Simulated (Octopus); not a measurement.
# GeH2S (SMILES [SH][GeH]), step by step

Aim: energy and forces (PZ81 LDA), then the polarisability (PZ81 LDA) of GeH2S. 

Program for the calculation: Octopus 16.4.

6 further runs of the same task are left out: 6 set aside as unsound or not needed.

### Step 1. The system as given

GeH2S has 4 atoms, charge 0, and is taken as a singlet. As SMILES, `[SH][GeH]`. The shape is that of a PBE0-D4/def2-TZVP optimisation.

Bond lengths: S1–Ge2 2.225 Å, S1–H3 1.342 Å, Ge2–H4 1.595 Å. Angles: S1–Ge2–H4 93.7°, Ge2–S1–H3 100.2°.

### Step 2. Energy and forces at PZ81 LDA (scalar, in the pseudopotentials, pseudodojo_pbe potentials, box margin 7.00001 angstrom, extra states 0, grid spacing 0.219979 angstrom, mix field default) (run 1)

Run with:

```console
OMP_NUM_THREADS=1 octopus > gs.log
```

Standard output:

```text
Version                : 16.4
************************** Calculation Mode **************************
Input: [CalculationMode = gs]
Input: [SpinComponents = unpolarized]
******************************* Space ********************************
Octopus will run in 3 dimension(s).
Octopus will treat the system as periodic in 0 dimension(s).
Input: [AllElectronType = no]
Input: [PseudopotentialSet = pseudodojo_pbe]
Reading Coordinates from Coordinates block
****************************** Species *******************************
  Species 'S'
    type             : pseudopotential
    file format      : UPF2
    valence charge   : 6.0
    atomic number    :  16
    form on file     : kleinman-bylander
    lmax             : 2
    llocal           : -1
    projectors per l : 2
    total projectors : 6
    application form : kleinman-bylander
    orbitals         :  4
    bound orbitals   :  4
  Species 'Ge'
    type             : pseudopotential
    file format      : UPF2
    valence charge   : 14.0
    atomic number    :  32
    form on file     : kleinman-bylander
    lmax             : 2
    llocal           : -1
    projectors per l : 2
    total projectors : 6
    application form : kleinman-bylander
    orbitals         :  9
    bound orbitals   :  9
  Species 'H'
    type             : pseudopotential
    file format      : UPF2
    valence charge   : 1.0
    atomic number    :   1
    form on file     : kleinman-bylander
    lmax             : 1
    llocal           : -1
    projectors per l : 2
    total projectors : 4
    application form : kleinman-bylander
    orbitals         :  1
    bound orbitals   :  1
***************************** Symmetries *****************************
Symmetry elements : (sigma)
Symmetry group    : Cs
Input: [CurvMethod = curv_affine]
Input: [DerivativesStencil = stencil_star]
Input: [SmearingFunction = semiconducting]
Input: [SymmetrizeDensity = no]
******************************* States *******************************
Total electronic charge  =       22.000
Number of states         =       11
States block-size        =        4
************************** Parallelization ***************************
Info: Octopus will run in *serial*
******************************** Grid ********************************
Simulation Box:
  Type = minimum
  Radius  [A] =   7.000
Main mesh:
  Spacing [A] = ( 0.220, 0.220, 0.220)    volume/point [A^3] =      0.01064
  # inner mesh =     195099
  # total mesh =     256987
  Grid Cutoff [eV] =   777.070334    Grid Cutoff [Ry] =    57.113621
Input: [StatesPack = yes]
** Warning:
**   The XCFunctional that you selected does not match the one used
**   to generate the pseudopotentials.
Input: [StatesOrthogonalization = cholesky_serial]
**************************** Theory Level ****************************
Input: [TheoryLevel = kohn_sham]
Exchange-correlation:
  Exchange
    Slater exchange (LDA)
  Correlation
    Perdew & Zunger (Modified) (LDA)
****************************** Hartree *******************************
Input: [DressedOrbitals = no]
The chosen Poisson solver is 'interpolating scaling functions'
Input: [FilterPotentials = filter_TS]
Info: Pseudopotential for S
  Radii for localized parts:
    local part     =  1.2 A
    non-local part =  1.2 A
    orbitals       =  4.6 A
Info: Pseudopotential for Ge
  Radii for localized parts:
    local part     =  1.2 A
    non-local part =  1.5 A
    orbitals       =  5.9 A
Info: Pseudopotential for H
  Radii for localized parts:
    local part     =  1.0 A
    non-local part =  0.8 A
    orbitals       =  4.6 A
Input: [RelativisticCorrection = non_relativistic]
Input: [DFTULevel = dft_u_none]
Input: [MagneticConstrain = 0]
****************** Approximate memory requirements *******************
Mesh
  global  :       2.0 MiB
  local   :       7.8 MiB
  total   :       9.8 MiB
States
  real    :      21.6 MiB (par_kpoints + par_states + par_domains)
  complex :      43.1 MiB (par_kpoints + par_states + par_domains)
Info: Generating external potential
      done.
Input: [InteractionTiming = timing_exact]
Info: Octopus initialization completed.
Info: Starting calculation mode.
Info: Allocating ground state wave-functions
      Block       1 contains       4 states:       1 -       4
      Block       2 contains       4 states:       5 -       8
      Block       3 contains       3 states:       9 -      11
Info: Ground-state allocation done.
**************************** Eigensolver *****************************
Input: [Eigensolver = cg]
Input: [Preconditioner = pre_filter]
Input: [PreconditionerFilterFactor = 0.5000]
Input: [SubspaceDiagonalization = standard]
Input: [MixField = potential] (what to mix during SCF cycles)
Input: [MixingScheme = broyden]
Info: Mixing uses    4 steps and restarts after   20 steps.
Input: [LCAOStart = lcao_states]
Input: [LCAOScaleFactor = 1.000]
Input: [LCAOMaximumOrbitalRadius = 10.58 A]
Info: Double-precision storage for     4 extra orbitals will be allocated.
Info: Unnormalized total charge =     21.998985
Info: Renormalized total charge =     22.000000
Info: Setting up Hamiltonian.
Info: Performing initial LCAO calculation with     15 orbitals.
Info: Getting Hamiltonian matrix elements.
Eigenvalues [eV]
 #st  Spin   Eigenvalue      Occupation
   1   --   -32.333495       2.000000
   2   --   -31.669182       2.000000
   3   --   -30.841529       2.000000
   4   --   -30.775811       2.000000
   5   --   -30.670201       2.000000
   6   --   -19.833350       2.000000
   7   --   -14.064255       2.000000
   8   --   -11.244220       2.000000
   9   --    -8.771850       2.000000
  10   --    -8.225723       2.000000
  11   --    -7.339489       2.000000
Info: Ground-state restart information will be written to 'restart/gs'.
Info: SCF using real wavefunctions.
Info: Starting SCF iteration.
*********************** SCF CYCLE ITER #    1 ************************
 etot  = -2.80242654E+03 abs_ev   =  4.81E+00 rel_ev   =  1.05E-02
 ediff =        1.03E+02 abs_dens =  2.09E+00 rel_dens =  9.48E-02
Converged eigenvectors: 0
#  State  Eigenvalue [eV]  Occupation    Error
      1      -32.520444    2.000000   ( 2.2E-02)
      2      -31.747172    2.000000   ( 2.0E-02)
      3      -30.899429    2.000000   ( 1.4E-02)
      4      -30.826005    2.000000   ( 2.4E-02)
      5      -30.729609    2.000000   ( 2.3E-02)
      6      -20.161709    2.000000   ( 3.8E-02)
      7      -14.428417    2.000000   ( 3.4E-02)
      8      -11.838438    2.000000   ( 5.0E-02)
      9       -9.048966    2.000000   ( 3.3E-02)
     10       -8.364327    2.000000   ( 2.5E-02)
     11       -7.607331    2.000000   ( 3.9E-02)
                                                                     ^
*********************** SCF CYCLE ITER #    2 ************************
 etot  = -2.80079963E+03 abs_ev   =  9.91E+00 rel_ev   =  2.22E-02
 ediff =        5.98E-02 abs_dens =  4.32E-01 rel_dens =  1.96E-02
Converged eigenvectors: 0
#  State  Eigenvalue [eV]  Occupation    Error
      1      -32.245067    2.000000   ( 4.5E-03)
      2      -31.561713    2.000000   ( 4.3E-03)
      3      -30.627482    2.000000   ( 3.3E-03)
      4      -30.589409    2.000000   ( 3.7E-03)
      5      -30.565303    2.000000   ( 3.8E-03)
      6      -19.302422    2.000000   ( 6.6E-03)
      7      -13.950241    2.000000   ( 7.1E-03)
      8      -11.137000    2.000000   ( 8.5E-03)
      9       -8.336399    2.000000   ( 6.3E-03)
     10       -7.702525    2.000000   ( 5.6E-03)
     11       -7.199817    2.000000   ( 7.6E-03)
                                                                     ^
[eigenvalue tables of the cycles between left out]
*********************** SCF CYCLE ITER #    3 ************************
 etot  = -2.78336891E+03 abs_ev   =  1.14E+01 rel_ev   =  2.62E-02
 ediff =        6.41E-01 abs_dens =  2.16E-01 rel_dens =  9.82E-03
*********************** SCF CYCLE ITER #    4 ************************
 etot  = -2.77174405E+03 abs_ev   =  7.16E+00 rel_ev   =  1.67E-02
 ediff =        4.27E-01 abs_dens =  1.04E-01 rel_dens =  4.74E-03
*********************** SCF CYCLE ITER #    5 ************************
 etot  = -2.76658427E+03 abs_ev   =  3.26E+00 rel_ev   =  7.68E-03
 ediff =        1.90E-01 abs_dens =  5.87E-02 rel_dens =  2.67E-03
*********************** SCF CYCLE ITER #    6 ************************
 etot  = -2.76945510E+03 abs_ev   =  1.59E+00 rel_ev   =  3.74E-03
 ediff =        1.06E-01 abs_dens =  2.71E-02 rel_dens =  1.23E-03
*********************** SCF CYCLE ITER #    7 ************************
 etot  = -2.76870806E+03 abs_ev   =  3.03E-01 rel_ev   =  7.11E-04
 ediff =        2.75E-02 abs_dens =  1.82E-02 rel_dens =  8.29E-04
*********************** SCF CYCLE ITER #    8 ************************
 etot  = -2.76933403E+03 abs_ev   =  3.11E-01 rel_ev   =  7.30E-04
 ediff =        2.30E-02 abs_dens =  9.92E-03 rel_dens =  4.51E-04
*********************** SCF CYCLE ITER #    9 ************************
 etot  = -2.76928510E+03 abs_ev   =  2.40E-02 rel_ev   =  5.63E-05
 ediff =        1.80E-03 abs_dens =  1.52E-03 rel_dens =  6.89E-05
*********************** SCF CYCLE ITER #   10 ************************
 etot  = -2.76920734E+03 abs_ev   =  3.59E-02 rel_ev   =  8.42E-05
 ediff =        2.86E-03 abs_dens =  1.83E-03 rel_dens =  8.31E-05
*********************** SCF CYCLE ITER #   11 ************************
 etot  = -2.76920802E+03 abs_ev   =  3.14E-04 rel_ev   =  7.37E-07
 ediff =        2.47E-05 abs_dens =  3.84E-04 rel_dens =  1.75E-05
*********************** SCF CYCLE ITER #   12 ************************
 etot  = -2.76921810E+03 abs_ev   =  3.26E-03 rel_ev   =  7.66E-06
 ediff =        3.71E-04 abs_dens =  3.85E-04 rel_dens =  1.75E-05
*********************** SCF CYCLE ITER #   13 ************************
 etot  = -2.76921353E+03 abs_ev   =  2.36E-03 rel_ev   =  5.55E-06
 ediff =        1.68E-04 abs_dens =  8.94E-05 rel_dens =  4.06E-06
*********************** SCF CYCLE ITER #   14 ************************
 etot  = -2.76921138E+03 abs_ev   =  7.17E-04 rel_ev   =  1.68E-06
 ediff =        7.89E-05 abs_dens =  6.87E-05 rel_dens =  3.12E-06
*********************** SCF CYCLE ITER #   15 ************************
 etot  = -2.76921261E+03 abs_ev   =  5.49E-04 rel_ev   =  1.29E-06
 ediff =        4.53E-05 abs_dens =  2.57E-05 rel_dens =  1.17E-06
*********************** SCF CYCLE ITER #   16 ************************
 etot  = -2.76921363E+03 abs_ev   =  4.24E-04 rel_ev   =  9.94E-07
 ediff =        3.74E-05 abs_dens =  2.23E-05 rel_dens =  1.01E-06
*********************** SCF CYCLE ITER #   17 ************************
 etot  = -2.76921322E+03 abs_ev   =  2.04E-04 rel_ev   =  4.78E-07
 ediff =        1.50E-05 abs_dens =  7.42E-06 rel_dens =  3.37E-07
*********************** SCF CYCLE ITER #   18 ************************
 etot  = -2.76921312E+03 abs_ev   =  5.76E-05 rel_ev   =  1.35E-07
 ediff =        3.72E-06 abs_dens =  1.78E-06 rel_dens =  8.08E-08
Converged eigenvectors: 0
#  State  Eigenvalue [eV]  Occupation    Error
      1      -31.149405    2.000000   ( 2.4E-07)
      2      -30.596168    2.000000   ( 2.9E-08)
      3      -29.686294    2.000000   ( 1.6E-07)
      4      -29.556764    2.000000   ( 4.0E-07)
      5      -29.452453    2.000000   ( 2.6E-07)
      6      -18.458322    2.000000   ( 2.6E-07)
      7      -13.005915    2.000000   ( 6.6E-08)
      8      -10.291865    2.000000   ( 2.5E-08)
      9       -7.522058    2.000000   ( 5.1E-07)
     10       -7.105855    2.000000   ( 9.6E-08)
     11       -6.259413    2.000000   ( 2.3E-07)
                                                                     ^
*********************** SCF CYCLE ITER #   19 ************************
 etot  = -2.76921311E+03 abs_ev   =  1.30E-05 rel_ev   =  3.06E-08
 ediff =        5.91E-07 abs_dens =  6.58E-07 rel_dens =  2.99E-08
Converged eigenvectors: 0
#  State  Eigenvalue [eV]  Occupation    Error
      1      -31.149405    2.000000   ( 1.1E-07)
      2      -30.596167    2.000000   ( 2.3E-08)
      3      -29.686293    2.000000   ( 6.1E-08)
      4      -29.556763    2.000000   ( 5.6E-08)
      5      -29.452452    2.000000   ( 3.1E-08)
      6      -18.458322    2.000000   ( 4.7E-08)
      7      -13.005914    2.000000   ( 4.3E-08)
      8      -10.291865    2.000000   ( 1.1E-08)
      9       -7.522057    2.000000   ( 8.5E-08)
     10       -7.105854    2.000000   ( 7.0E-08)
     11       -6.259413    2.000000   ( 1.1E-08)
                                                                     ^
Info: SCF converged in   19 iterations
** Warning:
**   Some of the states are not fully converged!
Info: Number of matrix-vector products:       2691
Octopus emitted 2 warnings.
```

Wall time 15 s (1 thread of AMD EPYC 9R45 (Zen 5), shared host); peak memory 0.18 GiB.

(Part 1 of 2 ends here.)
